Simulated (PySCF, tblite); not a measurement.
# C₇H₄ClNS: vibronic structure

Aim: compute the vibronic structure of C₇H₄ClNS (`Clc1cccc2ncsc12`).

Programs: tblite 0.8.0 and PySCF 2.14.0, with routines of our own; each step states its level. All values are computed. Atoms count from 0.

## 1. The starting structure

14 atoms, charge 0, multiplicity 1; geometry from: force field or distance geometry start.

## 2. Relaxing the molecule with GFN2-xTB

What the job is given:

```
{"job": {"kind": "relax", "xc": "GFN2-xTB", "basis": "xTB"}, "charge": 0, "multiplicity": 1}
Cl    -1.281300     2.763600     1.021100
C     -0.962300     1.169400     0.430300
C     -2.011200     0.290200     0.159100
C     -1.646700    -0.942300    -0.307700
C     -0.348200    -1.358600    -0.471000
C      0.712200    -0.483300    -0.195700
N      1.999800    -0.695000    -0.307100
C      2.864100     0.239000     0.012500
S      1.949400     1.542400     0.502400
C      0.349600     0.755300     0.264300
H     -3.032300     0.621000     0.298000
H     -2.435000    -1.666900    -0.532700
H     -0.110700    -2.353100    -0.831800
H      3.951700     0.117800    -0.064100
```

Started as:

```console
$ OMP_NUM_THREADS=1 python excited_run.py task.json out
```

The driver reads the jobs from task.json and runs them one after another.

What it wrote:

```text
step      E/eV     max force
  0    -754.32147    4.462
  1    -754.82964    2.043
  2    -755.00304    0.963
  3    -755.06064    0.811
  4    -755.10513    0.583
  5    -755.13330    0.374
  6    -755.14768    0.298
  7    -755.15266    0.182
  8    -755.15580    0.162
  9    -755.15789    0.111
 10    -755.15929    0.084
 11    -755.16024    0.083
 12    -755.16101    0.069
 13    -755.16161    0.085
 14    -755.16203    0.077
 15    -755.16234    0.052
 16    -755.16261    0.039
 17    -755.16280    0.033
 18    -755.16291    0.032
 19    -755.16297    0.024
 20    -755.16302    0.019
 21    -755.16305    0.013
 22    -755.16307    0.008
```

Relaxation path:

| step | energy from step 0 (eV) | largest force (eV/Å) |
| --- | --- | --- |
| 0 | 0.0000 | 4.4622 |
| 1 | -0.5082 | 2.0434 |
| 2 | -0.6816 | 0.9632 |
| 3 | -0.7392 | 0.8110 |
| 4 | -0.7837 | 0.5829 |
| 5 | -0.8118 | 0.3741 |
| 6 | -0.8262 | 0.2980 |
| 7 | -0.8312 | 0.1825 |
| 8 | -0.8343 | 0.1623 |
| 9 | -0.8364 | 0.1111 |
| 10 | -0.8378 | 0.0837 |
| 11 | -0.8388 | 0.0828 |
| 12 | -0.8395 | 0.0693 |
| 13 | -0.8401 | 0.0847 |
| 14 | -0.8406 | 0.0769 |
| 15 | -0.8409 | 0.0522 |
| 16 | -0.8411 | 0.0388 |
| 17 | -0.8413 | 0.0335 |
| 18 | -0.8414 | 0.0323 |
| 19 | -0.8415 | 0.0244 |
| 20 | -0.8415 | 0.0193 |
| 21 | -0.8416 | 0.0132 |
| 22 | -0.8416 | 0.0078 |

Distances of close pairs at the start and the end, largest changes first:

| bond | before (Å) | after (Å) | change (Å) |
| --- | --- | --- | --- |
| C7–S8 | 1.666 | 1.749 | +0.083 |
| S8–C9 | 1.799 | 1.734 | -0.065 |
| C5–N6 | 1.310 | 1.364 | +0.054 |
| C5–C9 | 1.370 | 1.416 | +0.046 |
| N6–C7 | 1.312 | 1.273 | -0.039 |
| C2–C3 | 1.367 | 1.394 | +0.026 |
| C7–H13 | 1.097 | 1.073 | -0.024 |
| C3–H11 | 1.094 | 1.079 | -0.015 |

The final coordinates are the input of the step that follows.

## 3. Infrared spectrum with GFN2-xTB

What the job is given:

```
{"job": {"kind": "ir", "xc": "GFN2-xTB", "basis": "xTB"}, "charge": 0, "multiplicity": 1}
Cl    -1.243060     2.780239     1.024037
C     -0.901079     1.188341     0.445969
C     -1.924362     0.305487     0.156591
C     -1.641925    -0.977464    -0.308419
C     -0.345247    -1.404958    -0.493649
C      0.696659    -0.526696    -0.207148
N      2.028832    -0.788996    -0.335616
C      2.741336     0.210429     0.002674
S      1.889940     1.641717     0.535859
C      0.411586     0.777289     0.265696
H     -2.946524     0.620276     0.294085
H     -2.463044    -1.643217    -0.524863
H     -0.117357    -2.394969    -0.852444
H      3.813568     0.212050    -0.024939
```

What it wrote:

```text
mode    cm-1     km/mol
  1     116.5      0.59
  2     162.8      0.71
  3     195.1      0.51
  4     226.4      1.07
  5     358.0      2.18
  6     409.8      1.57
  7     449.5      1.43
  8     482.0      0.05
  9     510.2      0.15
 10     567.9      0.39
 11     575.7      3.87
 12     675.7      3.82
 13     677.5      0.14
 14     721.5      2.54
 15     793.2     11.63
 16     798.5     36.86
 17     808.6     26.74
 18     882.4      0.27
 19     916.3      0.10
 20     920.8     50.12
 21    1041.8      4.06
 22    1097.9      0.63
 23    1146.0     13.26
 24    1166.2      2.04
 25    1195.5      0.31
 26    1288.5     20.31
 27    1324.5     15.39
 28    1371.8     17.89
 29    1441.6     27.20
 30    1529.7     43.09
 31    1545.8    106.80
 32    1591.1     41.27
 33    3095.9     14.34
 34    3109.6      8.73
 35    3120.1      9.40
 36    3154.0      0.88
```

Which atoms move in the most intense modes:

| cm⁻¹ | km/mol | atoms |
| --- | --- | --- |
| 798 | 36.9 | C7 56 % |
| 809 | 26.7 | H13 48 %, H10 12 % |
| 921 | 50.1 | C1 37 %, N6 23 %, C9 11 % |
| 1288 | 20.3 | C5 33 %, N6 21 %, H11 16 %, C4 11 % |
| 1442 | 27.2 | C2 22 %, C9 17 %, C5 16 %, C1 12 % |
| 1530 | 43.1 | C7 29 %, N6 24 %, C3 15 %, C9 10 % |
| 1546 | 106.8 | C5 21 %, C2 19 %, C3 16 %, N6 16 % |
| 1591 | 41.3 | C4 27 %, C1 14 %, C5 12 %, C7 11 % |

## 4. Vibronic structure: TDA B3LYP/def2-SVP

Settings changed since step 3:

```diff
@@ -1,2 +1,2 @@
-{"job": {"kind": "ir", "xc": "GFN2-xTB", "basis": "xTB"}, "charge": 0, "multiplicity": 1}
+{"job": {"kind": "vib", "xc": "B3LYP", "basis": "def2-SVP", "tda": true}, "charge": 0, "multiplicity": 1}
 Cl    -1.243060     2.780239     1.024037
```

Method: TDA B3LYP/def2-SVP vertical-gradient vibronic structure (displaced harmonic oscillators, Condon), gas phase.

What it wrote:

```text
final grid: 63904 points
cycle   1  E = -1181.7674842594  dE =  1.987e+00  |g| = 4.422e-01  |ddm| = 5.427e+00
cycle   2  E = -1181.6494102081  dE =  1.181e-01  |g| = 8.055e-01  |ddm| = 1.522e+00
cycle   3  E = -1181.8163811889  dE = -1.670e-01  |g| = 1.227e-01  |ddm| = 1.065e+00
cycle   4  E = -1181.8198305566  dE = -3.449e-03  |g| = 4.981e-02  |ddm| = 2.125e-01
cycle   5  E = -1181.8203727456  dE = -5.422e-04  |g| = 2.153e-02  |ddm| = 8.147e-02
cycle   6  E = -1181.8205068724  dE = -1.341e-04  |g| = 5.262e-03  |ddm| = 3.388e-02
cycle   7  E = -1181.8205137493  dE = -6.877e-06  |g| = 1.166e-03  |ddm| = 7.353e-03
cycle   8  E = -1181.8205140727  dE = -3.234e-07  |g| = 3.284e-04  |ddm| = 1.583e-03
cycle   9  E = -1181.8205140974  dE = -2.473e-08  |g| = 1.409e-04  |ddm| = 4.800e-04
cycle  10  E = -1181.8205141020  dE = -4.575e-09  |g| = 3.509e-05  |ddm| = 2.031e-04
cycle  11  E = -1181.8205141020  dE = -7.412e-11  |g| = 3.163e-05  |ddm| = 7.927e-05
cycle  12  E = -1181.8205141023  dE = -2.642e-10  |g| = 5.589e-06  |ddm| = 4.704e-05
converged SCF energy = -1181.8205141023

Singlet excitations (eV, f): 4.721 (0.0465)  5.073 (0.0008)  5.318 (0.0603)  5.781 (0.0004)  6.010 (0.2137)  6.111 (0.0003)

State S1  4.7213 eV  f = 0.04649  H->L 0.66, H-1->L+1 0.14, H-1->L 0.10
  relaxed dipole 1.760 D, largest gradient of the excitation energy 0.0426 Eh/bohr
  mode    cm-1        S   lambda/meV  Raman
   26   1288.5    0.3402      54.3   1.000
   12    675.7    0.2949      24.7   0.238
   31   1545.8    0.1167      22.4   0.494
   16    798.5    0.1915      19.0   0.216
   23   1146.0    0.0797      11.3   0.185
   21   1041.8    0.0799      10.3   0.154
   30   1529.7    0.0471       8.9   0.195
   25   1195.5    0.0553       8.2   0.140
    9    510.2    0.0854       5.4   0.039
    5    358.0    0.1159       5.1   0.026
   27   1324.5    0.0254       4.2   0.079
    6    409.8    0.0705       3.6   0.021
  reorganisation energy 0.1869 eV, total S 1.619, 0-0 4.5344 eV
  absorption maximum 4.536 eV, width 0.228 eV

State S3  5.3179 eV  f = 0.06028  H-1->L 0.42, H->L+1 0.32, H->L 0.17
  relaxed dipole 1.214 D, largest gradient of the excitation energy 0.0406 Eh/bohr
  mode    cm-1        S   lambda/meV  Raman
   26   1288.5    0.2047      32.7   0.966
   30   1529.7    0.1503      28.5   1.000
   31   1545.8    0.1041      20.0   0.707
   23   1146.0    0.0888      12.6   0.331
   10    567.9    0.1379       9.7   0.126
   21   1041.8    0.0707       9.1   0.218
   25   1195.5    0.0374       5.5   0.152
   27   1324.5    0.0316       5.2   0.158
    2    162.8    0.1409       2.8   0.011
   16    798.5    0.0263       2.6   0.048
   12    675.7    0.0259       2.2   0.034
   32   1591.1    0.0109       2.2   0.079
  reorganisation energy 0.1402 eV, total S 1.092, 0-0 5.1778 eV
  absorption maximum 5.180 eV, width 0.046 eV

State S5  6.0097 eV  f = 0.21375  H-3->L 0.31, H-1->L 0.24, H->L+1 0.24
  relaxed dipole 1.041 D, largest gradient of the excitation energy 0.0422 Eh/bohr
  mode    cm-1        S   lambda/meV  Raman
   16    798.5    0.3586      35.5   0.578
   31   1545.8    0.1654      31.7   1.000
   10    567.9    0.1996      14.1   0.163
   30   1529.7    0.0731      13.9   0.433
   12    675.7    0.1441      12.1   0.166
   25   1195.5    0.0183       2.7   0.066
   28   1371.8    0.0154       2.6   0.073
   24   1166.2    0.0167       2.4   0.057
   20    920.8    0.0206       2.4   0.044
   22   1097.9    0.0123       1.7   0.038
   27   1324.5    0.0090       1.5   0.040
   26   1288.5    0.0074       1.2   0.031
  reorganisation energy 0.1272 eV, total S 1.112, 0-0 5.8825 eV
  absorption maximum 5.883 eV, width 0.124 eV

State T1  3.6030 eV  f = 0.00000  H->L 0.69, H-1->L 0.16, H->L+1 0.08
  relaxed dipole 1.354 D, largest gradient of the excitation energy 0.0694 Eh/bohr
  mode    cm-1        S   lambda/meV  Raman
   31   1545.8    1.0531     201.8   1.000
   26   1288.5    0.3452      55.1   0.228
   30   1529.7    0.2134      40.5   0.198
   25   1195.5    0.1058      15.7   0.060
   32   1591.1    0.0719      14.2   0.072
   23   1146.0    0.0973      13.8   0.051
   28   1371.8    0.0536       9.1   0.040
    5    358.0    0.2021       9.0   0.010
   10    567.9    0.1229       8.7   0.016
    2    162.8    0.3116       6.3   0.003
   21   1041.8    0.0407       5.3   0.018
   12    675.7    0.0601       5.0   0.011
  reorganisation energy 0.3950 eV, total S 2.757, 0-0 3.2080 eV
  absorption maximum 3.402 eV, width 0.594 eV
```

Wall time 39 s (1 thread of Intel Xeon Platinum 8488C, shared host); peak memory 0.94 GiB.

## 5. Vibronic structure: TDA X3LYP/pcseg-0

Settings changed since step 4:

```diff
@@ -1,2 +1,2 @@
-{"job": {"kind": "vib", "xc": "B3LYP", "basis": "def2-SVP", "tda": true}, "charge": 0, "multiplicity": 1}
+{"job": {"kind": "vib", "xc": "X3LYP", "basis": "pcseg-0", "tda": true, "fwhm_ev": 0.02}, "charge": 0, "multiplicity": 1}
 Cl    -1.243060     2.780239     1.024037
```

Method: TDA X3LYP/pcseg-0 vertical-gradient vibronic structure (displaced harmonic oscillators, Condon), gas phase.

What it wrote:

```text
final grid: 63904 points
cycle   1  E = -1180.1620527859  dE =  2.055e+00  |g| = 4.026e-01  |ddm| = 5.149e+00
cycle   2  E = -1180.0659459770  dE =  9.611e-02  |g| = 7.491e-01  |ddm| = 2.257e+00
cycle   3  E = -1180.2087348862  dE = -1.428e-01  |g| = 8.191e-02  |ddm| = 1.056e+00
cycle   4  E = -1180.2096928424  dE = -9.580e-04  |g| = 5.709e-02  |ddm| = 2.217e-01
cycle   5  E = -1180.2105638459  dE = -8.710e-04  |g| = 1.198e-02  |ddm| = 9.512e-02
cycle   6  E = -1180.2106025594  dE = -3.871e-05  |g| = 3.351e-03  |ddm| = 2.214e-02
cycle   7  E = -1180.2106050195  dE = -2.460e-06  |g| = 1.191e-03  |ddm| = 6.479e-03
cycle   8  E = -1180.2106053816  dE = -3.622e-07  |g| = 3.079e-04  |ddm| = 1.951e-03
cycle   9  E = -1180.2106054057  dE = -2.408e-08  |g| = 1.013e-04  |ddm| = 6.258e-04
cycle  10  E = -1180.2106054081  dE = -2.437e-09  |g| = 4.314e-05  |ddm| = 2.254e-04
cycle  11  E = -1180.2106054086  dE = -4.538e-10  |g| = 2.062e-05  |ddm| = 9.391e-05
converged SCF energy = -1180.2106054086

Singlet excitations (eV, f): 4.870 (0.0548)  4.942 (0.0013)  5.556 (0.0756)  6.076 (0.0003)  6.097 (0.0018)  6.252 (0.1923)

State S1  4.8696 eV  f = 0.05477  H->L 0.65, H-1->L+1 0.14, H-1->L 0.11
  relaxed dipole 2.036 D, largest gradient of the excitation energy 0.0423 Eh/bohr
  mode    cm-1        S   lambda/meV  Raman
   26   1288.5    0.3496      55.8   1.000
   12    675.7    0.3328      27.9   0.262
   31   1545.8    0.1088      20.8   0.448
   16    798.5    0.1925      19.1   0.211
   23   1146.0    0.0864      12.3   0.195
   21   1041.8    0.0862      11.1   0.161
   30   1529.7    0.0505       9.6   0.204
   25   1195.5    0.0554       8.2   0.136
    9    510.2    0.0968       6.1   0.043
    5    358.0    0.1133       5.0   0.025
   27   1324.5    0.0217       3.6   0.065
    6    409.8    0.0672       3.4   0.019
  reorganisation energy 0.1932 eV, total S 1.686, 0-0 4.6764 eV
  absorption maximum 4.676 eV, width 0.176 eV

State S3  5.5561 eV  f = 0.07557  H-1->L 0.41, H->L+1 0.31, H->L 0.18
  relaxed dipole 1.282 D, largest gradient of the excitation energy 0.0420 Eh/bohr
  mode    cm-1        S   lambda/meV  Raman
   26   1288.5    0.2093      33.4   0.882
   30   1529.7    0.1683      31.9   1.000
   31   1545.8    0.1270      24.3   0.770
   23   1146.0    0.0914      13.0   0.305
   10    567.9    0.1776      12.5   0.145
   21   1041.8    0.0740       9.6   0.204
   25   1195.5    0.0415       6.1   0.151
   27   1324.5    0.0314       5.2   0.140
   16    798.5    0.0404       4.0   0.065
    2    162.8    0.1645       3.3   0.011
   22   1097.9    0.0123       1.7   0.038
   24   1166.2    0.0106       1.5   0.037
  reorganisation energy 0.1541 eV, total S 1.218, 0-0 5.4020 eV
  absorption maximum 5.402 eV, width 0.022 eV

State S6  6.2517 eV  f = 0.19226  H-3->L 0.36, H-1->L 0.23, H->L+1 0.21
  relaxed dipole 0.931 D, largest gradient of the excitation energy 0.0467 Eh/bohr
  mode    cm-1        S   lambda/meV  Raman
   16    798.5    0.5422      53.7   1.000
   31   1545.8    0.1133      21.7   0.783
   12    675.7    0.2524      21.1   0.333
   10    567.9    0.2757      19.4   0.257
   30   1529.7    0.0860      16.3   0.582
   24   1166.2    0.0223       3.2   0.088
   28   1371.8    0.0155       2.6   0.084
   25   1195.5    0.0122       1.8   0.050
   22   1097.9    0.0120       1.6   0.042
   32   1591.1    0.0078       1.5   0.057
   23   1146.0    0.0101       1.4   0.038
   21   1041.8    0.0088       1.1   0.028
  reorganisation energy 0.1518 eV, total S 1.431, 0-0 6.0998 eV
  absorption maximum 6.100 eV, width 0.114 eV

State T1  3.7032 eV  f = 0.00000  H->L 0.69, H-1->L 0.16, H->L+1 0.08
  relaxed dipole 1.564 D, largest gradient of the excitation energy 0.0710 Eh/bohr
  mode    cm-1        S   lambda/meV  Raman
   31   1545.8    1.0521     201.6   1.000
   26   1288.5    0.3573      57.1   0.236
   30   1529.7    0.2478      47.0   0.231
   32   1591.1    0.0866      17.1   0.087
   25   1195.5    0.1063      15.8   0.060
   23   1146.0    0.1084      15.4   0.057
   10    567.9    0.1415      10.0   0.018
    5    358.0    0.1976       8.8   0.010
   28   1371.8    0.0478       8.1   0.036
   21   1041.8    0.0460       5.9   0.020
    2    162.8    0.2738       5.5   0.003
   12    675.7    0.0495       4.1   0.009
  reorganisation energy 0.4070 eV, total S 2.792, 0-0 3.2962 eV
  absorption maximum 3.488 eV, width 0.584 eV
```

Run time: 22 s. Hardware: 1 thread of Intel Xeon Platinum 8488C, shared host; peak memory 0.82 GiB.

## 6. Summary of results

| quantity | value |
| --- | --- |
| strongest single infrared mode (GFN2-xTB) | 1546 cm⁻¹, 107 km/mol |
| zero-point energy (GFN2-xTB) | 56.4 kcal/mol |
| S1: vertical, reorganisation, 0-0, total S (step 4, TDA B3LYP/def2-SVP, modes from GFN2-xTB) | 4.72, 0.19, 4.53 eV; 1.6 |
| S3: vertical, reorganisation, 0-0, total S (step 4, TDA B3LYP/def2-SVP, modes from GFN2-xTB) | 5.32, 0.14, 5.18 eV; 1.1 |
| S5: vertical, reorganisation, 0-0, total S (step 4, TDA B3LYP/def2-SVP, modes from GFN2-xTB) | 6.01, 0.13, 5.88 eV; 1.1 |
| S1: vertical, reorganisation, 0-0, total S (step 5, TDA X3LYP/pcseg-0, modes from GFN2-xTB) | 4.87, 0.19, 4.68 eV; 1.7 |
| S3: vertical, reorganisation, 0-0, total S (step 5, TDA X3LYP/pcseg-0, modes from GFN2-xTB) | 5.56, 0.15, 5.40 eV; 1.2 |
| S6: vertical, reorganisation, 0-0, total S (step 5, TDA X3LYP/pcseg-0, modes from GFN2-xTB) | 6.25, 0.15, 6.10 eV; 1.4 |

**Reading.** No mode is imaginary among the 36: a minimum at this level. The strongest single mode, at 1546 cm⁻¹, has its largest shares on C5, C2, C3 and N6 (the list is cut at 4 atoms). GFN2-xTB is a fitted tight-binding method: band positions and strengths are rough. Its intensities can rank the bands wrongly. The vibronic model keeps the ground-state modes (from xTB) and shifts them along the gradient alone, so it can miss much of the relaxation that a full optimisation finds.
